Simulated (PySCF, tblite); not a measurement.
# C₂H₅B₂ClO₂: geometry, infrared bands and NMR shifts

What infrared bands and NMR shifts should C₂H₅B₂ClO₂ (`ClB1BOCCO1`) show?

Programs: tblite 0.8.0 and PySCF 2.14.0, with density-fitted response routines of our own. Each step states its level of theory. These are calculated values for one molecule in the gas phase, unless marked as measured. Atoms are numbered from 0 throughout.

## Step 1: Starting geometry

12 atoms, charge 0, multiplicity 1; geometry from: force field or distance geometry start.

Bonds of the start (Å): Cl0–B1 1.85, B1–B2 1.65, B2–O3 1.48, O3–C4 1.41, C4–C5 1.57, C5–O6 1.43, O6–B1 1.47, B2–H7 1.17, C4–H8 1.12, C4–H9 1.11, C5–H10 1.11, C5–H11 1.11.

## Step 2: Optimising the geometry with GFN2-xTB

Job settings and geometry (Å):

```
{"job": {"kind": "relax", "xc": "GFN2-xTB", "basis": "xTB"}, "charge": 0, "multiplicity": 1}
Cl     3.018600     0.581300    -0.496000
B      1.548500     0.170100     0.544200
B      0.897400    -1.342300     0.508800
O     -0.554300    -1.290300     0.809600
C     -1.192600    -0.364000    -0.035200
C     -0.561000     1.076600     0.000200
O      0.547700     1.193400     0.890400
H      1.343100    -2.173500    -0.189800
H     -1.189600    -0.746900    -1.088800
H     -2.261200    -0.290800     0.266900
H     -0.257300     1.390400    -1.024600
H     -1.338200     1.795500     0.332400
```

Launch:

```bash
> OMP_NUM_THREADS=1 python probes_run.py task.json out
```

This one command runs all jobs of the session in turn.

What it wrote:

```text
step      E/eV     max force
  0    -598.41233    2.364
  1    -598.67101    1.485
  2    -598.85272    1.487
  3    -598.95092    1.132
  4    -599.17573    1.519
  5    -599.25686    1.303
  6    -599.56112    1.770
  7    -599.68785    1.684
  8    -599.85884    1.488
  9    -600.01811    1.189
 10    -600.13253    1.088
 11    -600.21929    1.166
 12    -600.32092    1.157
 13    -600.37096    1.031
 14    -600.41207    0.544
 15    -600.43467    0.410
 16    -600.47178    0.437
 17    -600.49579    0.365
 18    -600.51790    0.380
 19    -600.53085    0.363
 20    -600.54128    0.306
 21    -600.55207    0.287
 22    -600.56372    0.294
 23    -600.57417    0.254
 24    -600.58338    0.295
 25    -600.59128    0.237
 26    -600.59693    0.188
 27    -600.60033    0.152
 28    -600.60259    0.139
 29    -600.60444    0.112
 30    -600.60599    0.093
 31    -600.60737    0.111
 32    -600.60866    0.100
 33    -600.60978    0.113
 34    -600.61059    0.108
 35    -600.61118    0.072
 36    -600.61168    0.054
 37    -600.61218    0.059
 38    -600.61268    0.058
 39    -600.61311    0.060
 40    -600.61355    0.060
 41    -600.61411    0.076
 42    -600.61482    0.080
 43    -600.61568    0.101
 44    -600.61680    0.124
 45    -600.61872    0.152
 46    -600.62299    0.298
 47    -600.63078    0.554
 48    -600.64351    0.537
 49    -600.66653    0.610
 50    -600.62417    1.236
 51    -600.69397    0.362
 52    -600.70269    0.401
 53    -600.71314    0.341
 54    -600.73996    0.319
 55    -600.74509    0.305
 56    -600.75165    0.171
 57    -600.75544    0.192
 58    -600.75959    0.154
 59    -600.76467    0.173
 60    -600.76778    0.129
 61    -600.76970    0.095
 62    -600.77141    0.108
 63    -600.77308    0.099
 64    -600.77445    0.109
 65    -600.77545    0.094
 66    -600.77630    0.089
 67    -600.77703    0.063
 68    -600.77760    0.052
 69    -600.77795    0.063
 70    -600.77816    0.040
 71    -600.77830    0.028
 72    -600.77839    0.020
 73    -600.77844    0.019
 74    -600.77846    0.013
 75    -600.77848    0.009
```

Along the way: (not every step is listed)

```tsv
step	energy from step 0 (eV)	largest force (eV/Å)
0	0.0000	2.3637
1	-0.2587	1.4846
2	-0.4404	1.4869
3	-0.5386	1.1318
4	-0.7634	1.5195
5	-0.8445	1.3031
6	-1.1488	1.7695
7	-1.2755	1.6836
8	-1.4465	1.4884
14	-1.9997	0.5439
20	-2.1290	0.3055
26	-2.1846	0.1881
32	-2.1963	0.1000
38	-2.2003	0.0578
44	-2.2045	0.1236
50	-2.2118	1.2365
56	-2.3393	0.1707
62	-2.3591	0.1076
68	-2.3653	0.0516
70	-2.3658	0.0402
71	-2.3660	0.0277
72	-2.3661	0.0198
73	-2.3661	0.0194
74	-2.3661	0.0135
75	-2.3661	0.0095
```

Close pairs (by a distance rule), those that changed most:

```tsv
bond	before (Å)	after (Å)	change (Å)
B2–O3	1.483	1.340	-0.144
B1–O6	1.473	1.354	-0.119
Cl0–B1	1.847	1.734	-0.113
B1–B2	1.647	1.697	+0.050
C4–C5	1.573	1.530	-0.044
C4–H8	1.121	1.097	-0.024
C5–H10	1.114	1.094	-0.020
C4–H9	1.113	1.094	-0.019
```

The next job starts from the end point, and lists it.

## Step 3: Infrared spectrum with GFN2-xTB

Job settings and geometry (Å):

```
{"job": {"kind": "ir", "xc": "GFN2-xTB", "basis": "xTB"}, "charge": 0, "multiplicity": 1}
Cl     3.217163     0.507732    -0.316375
B      1.560106     0.155336     0.052518
B      0.825247    -1.282927     0.574792
O     -0.491545    -1.358583     0.339260
C     -1.168690    -0.313804    -0.332767
C     -0.650324     1.067263     0.071607
O      0.735691     1.207550    -0.161269
H      1.245005    -2.210470     1.158896
H     -1.041060    -0.454561    -1.413049
H     -2.230588    -0.397387    -0.084151
H     -1.156341     1.842980    -0.509966
H     -0.843467     1.236184     1.138605
```

What it wrote:

```text
mode    cm-1     km/mol
  1     113.2      0.96
  2     186.0      8.94
  3     239.9      3.07
  4     255.0      6.28
  5     336.3      1.77
  6     433.8      0.96
  7     444.0      5.32
  8     540.2      4.41
  9     701.3     20.71
 10     724.4     21.97
 11     857.1     39.39
 12     878.7     23.48
 13     936.0    118.97
 14     988.2      4.22
 15    1038.1     44.96
 16    1087.2      2.44
 17    1109.6     19.93
 18    1184.1    160.69
 19    1203.7     10.24
 20    1216.0      7.28
 21    1275.3    191.53
 22    1319.1     15.29
 23    1336.5     46.99
 24    1455.5      6.61
 25    1458.0      2.39
 26    2615.5    132.83
 27    2907.5      5.26
 28    2923.4     53.58
 29    2958.2      5.70
 30    2962.6     40.65
```

The strongest bands and the atoms that carry them (share of the mass-weighted mode):

```tsv
cm⁻¹	km/mol	atoms
936	119.0	B1 35 %, O6 20 %, C4 16 %, H9 14 %
1038	45.0	C5 24 %, H7 21 %, B1 17 %, H10 10 %
1184	160.7	B1 32 %, O6 31 %, C5 16 %
1275	191.5	H8 24 %, B2 23 %, O3 16 %
1336	47.0	H8 22 %, H11 16 %, H9 15 %, O3 11 %
2616	132.8	H7 92 %
2923	53.6	H8 66 %, H11 25 %
2963	40.6	H9 46 %, H10 45 %
```

## Step 4: Nuclear shieldings: PBE0/pcSseg-1

Settings changed since step 3:

```diff
@@ -1,2 +1,2 @@
-{"job": {"kind": "ir", "xc": "GFN2-xTB", "basis": "xTB"}, "charge": 0, "multiplicity": 1}
+{"job": {"kind": "nmr", "xc": "PBE0", "basis": "pcSseg-1"}, "charge": 0, "multiplicity": 1}
 Cl     3.217163     0.507732    -0.316375
```

Method: GIAO PBE0/pcSseg-1 NMR shielding, non-relativistic, gas phase.

What it wrote:

```text
coarse grid: 11240 points
cycle   1  E = -738.9937288292  dE =  1.088e+00  |g| = 7.358e-01  |ddm| = 3.092e+00
cycle   2  E = -738.8159820636  dE =  1.777e-01  |g| = 1.233e+00  |ddm| = 1.352e+00
cycle   3  E = -739.0899582528  dE = -2.740e-01  |g| = 9.969e-02  |ddm| = 9.349e-01
cycle   4  E = -739.0920862917  dE = -2.128e-03  |g| = 3.067e-02  |ddm| = 1.189e-01
cycle   5  E = -739.0922754947  dE = -1.892e-04  |g| = 7.872e-03  |ddm| = 3.359e-02
cycle   6  E = -739.0922901256  dE = -1.463e-05  |g| = 2.128e-03  |ddm| = 8.594e-03
cycle   7  E = -739.0922911536  dE = -1.028e-06  |g| = 5.165e-04  |ddm| = 2.264e-03
final grid: 105856 points
cycle   8  E = -739.1509693474  dE = -2.750e-05  |g| = 1.283e-02  |ddm| = 2.217e-02
cycle   9  E = -739.1509224297  dE =  4.692e-05  |g| = 2.086e-02  |ddm| = 1.835e-02
cycle  10  E = -739.1509983629  dE = -7.593e-05  |g| = 1.424e-03  |ddm| = 1.224e-02
cycle  11  E = -739.1509988064  dE = -4.434e-07  |g| = 3.006e-04  |ddm| = 1.518e-03
cycle  12  E = -739.1509988255  dE = -1.913e-08  |g| = 4.773e-05  |ddm| = 2.797e-04
cycle  13  E = -739.1509988260  dE = -4.832e-10  |g| = 1.596e-05  |ddm| = 5.972e-05
converged SCF energy = -739.1509988260

GIAO shielding tensors (ppm)
atom      isotropic    diamagn.    paramagn.     s11        s22        s33       span
  0 Cl     760.695    1148.436    -387.741    460.726    893.479    927.880    467.154
  1 B       60.405     195.747    -135.341     35.902     50.313     95.000     59.099
  2 B       51.874     195.834    -143.959      7.723     42.064    105.836     98.114
  3 O       88.264     391.555    -303.291   -157.617     63.797    358.612    516.230
  4 C      117.718     246.788    -129.069    101.668    103.300    148.187     46.520
  5 C      117.148     245.696    -128.548     97.533    104.507    149.403     51.870
  6 O      122.868     393.170    -270.303    -99.177    142.786    324.994    424.171
  7 H       26.419      29.437      -3.018     25.251     26.328     27.678      2.426
  8 H       27.357      29.836      -2.479     23.757     26.275     32.041      8.284
  9 H       27.337      28.715      -1.378     23.552     26.907     31.553      8.000
 10 H       27.342      28.763      -1.421     23.054     27.044     31.928      8.874
 11 H       27.227      29.591      -2.363     22.828     26.348     32.506      9.678
```

Run time: 25 s. Hardware: 1 thread of Arm Neoverse N1, shared host; peak memory 0.71 GiB.

Shifts follow as δ = σ(reference) − σ, with reference shieldings (ppm) from runs at the same level and on the same kind of geometry: 1H TMS 31.72, 13C TMS 186.9, 17O H2O 336.1, 11B BF3·OEt2 100.1, 35Cl HCl 950. The references are single molecules in the gas phase, so shifts against H2O, NH3, PH3, H3PO4 or CFCl3 are not on the usual liquid scales and can be off by tens of ppm. Atoms listed in one row are averaged.

```tsv
atoms	environment	σ (ppm)	δ (ppm)	δ scaled to CDCl3
C5	sp3 CH2 bonded to O	117.1	69.8	66.2
C4	sp3 CH2 bonded to O	117.7	69.2	65.6
H7	hydrogen on a boron bonded to B, O, in a 6-membered ring	26.42	5.30	–
H10, H11	hydrogen on an sp3 CH2 bonded to O	27.28	4.43	4.28
H8, H9	hydrogen on an sp3 CH2 bonded to O	27.35	4.37	4.22
Cl0	chlorine bonded to B	761	189	–
B2	boron bonded to B, O, H, in a 6-membered ring	51.9	48.2	–
B1	boron bonded to B, Cl, O, in a 6-membered ring	60.4	39.7	–
O3	oxygen bonded to C, B, in a 6-membered ring	88.3	247.8	–
O6	oxygen bonded to C, B, in a 6-membered ring	122.9	213.2	–
```

The scaled column applies a straight-line fit of computed shieldings to shifts measured in CDCl3, with any fitted terms for Cl, Br or S neighbours (root-mean-square error 0.16 ppm for H, 1.9 ppm for C).

The run also stored atomic charges by several schemes (e):

```tsv
atoms	Mulliken	IAO	Hirshfeld	ESP fit
Cl0	-0.23	-0.07	-0.10	-0.18
B1	0.32	0.17	0.12	0.21
B2	0.21	0.11	0.11	0.37
O3	-0.46	-0.33	-0.15	-0.35
C4	0.02	-0.07	0.01	0.03
C5	0.03	-0.07	0.01	0.11
O6	-0.45	-0.36	-0.17	-0.33
```

Mayer bond orders: Cl0–B1 1.08, B1–B2 0.99, B2–O3 1.25, O3–C4 0.87, C4–C5 1.06, C5–O6 0.87, O6–B1 1.22.

Ring of atoms B1, B2, O3, C4, C5, O6: NICS(0) 1.2, NICS(1) -1.1, NICS(1)zz 1.3 ppm (means of both faces).

## Step 5: Outcome

| quantity | value |
| --- | --- |
| strongest single infrared mode (GFN2-xTB) | 1275 cm⁻¹, 192 km/mol |
| zero-point energy (GFN2-xTB) | 51.0 kcal/mol |
| 13C shifts against TMS (PBE0/pcSseg-1) | 69.8, 69.2 ppm |
| 1H shifts against TMS (PBE0/pcSseg-1, means over atoms taken as alike) | 5.30, 4.43, 4.37 ppm |
| 35Cl shifts against HCl (PBE0/pcSseg-1) | 189 ppm |
| 11B shifts against BF3·OEt2 (PBE0/pcSseg-1) | 48.2, 39.7 ppm |
| 17O shifts against H2O (PBE0/pcSseg-1) | 247.8, 213.2 ppm |

In words: Over 75 steps the energy fell by 2.366 eV; of the close pairs, B2–O3 changed most, 1.483 to 1.340 Å. No mode is imaginary among the 30: a minimum at this level. The strongest single mode, at 1275 cm⁻¹, is spread over many atoms; the largest shares are those of H8, B2. Unscaled tight-binding wavenumbers are off by several per cent, some by more. Its intensities can rank the bands wrongly. At PBE0/pcSseg-1: Shielding is most anisotropic at O3 (span 516 ppm, paramagnetic term -303 ppm).
